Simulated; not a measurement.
Crystal: GdO.

```
Gd O
1.0
     3.11330    0.00000    0.00000
    -1.55665    2.69620    0.00000
     0.00000    0.00000    3.03843
Gd O
1 1
Direct
  0.00000 0.00000 0.00000
  0.66667 0.33333 0.50000
```

The cell comes from a database or a generator and needn't be the stable form of this composition.

Program: an electronic-structure code. Alike in all runs: potentials or basis built-in PAW; cell as given; cutoff (eV) 420; smearing fermi-dirac 0.05 eV.

**Question.** Order these runs on this cell by their pressure, lowest first.
A. level LDA; spin collinear, ferromagnetic start; k mesh 6 × 6 × 5; mesh quality coarse
B. level BLYP; spin collinear, ferromagnetic start; k mesh 6 × 6 × 5; mesh quality coarse
C. level HSE06; spin collinear, ferromagnetic start; k mesh 6 × 6 × 5; mesh quality coarse
D. level revPBE; spin collinear, ferromagnetic start; k mesh 6 × 6 × 5; mesh quality coarse
E. level PBEsol; spin non-collinear, ferromagnetic start, SOC; k mesh 10 × 10 × 9; points for each segment of the path 14; mesh quality not flagged

**Answer.** A (16.9 GPa), E (22.3 GPa), C (34.3 GPa), D (36.2 GPa), B (39.0 GPa).

Caveats: some runs use coarse meshes; a cell with one magnetic atom can't hold antiferromagnetic order, which such compounds often take; the PAW data sets come from PBE, with cores solved anew for the run's functional, which leaves a small shift of forces and pressure; the density of states is complete only up to the lowest level of the last band computed (some runs); the pressure on the cell as given is tens of GPa (some runs); the thresholds are loose for stress (some runs).

Run times: 5 timed runs behind this (inputs of 2 atoms) took 4.5 s to 7.1 min of wall time each (median 17 s), on 2 threads of Arm Neoverse V2. For example: PBEsol band structure with spin-orbit coupling, 7.1 min. Launch command: `dft run input.yaml --threads 2 --pin off --max-ram 5632MiB --backend cpu --events-out ev --progress --plain --runs-dir out`. The hosts were shared, and the program was a development build.
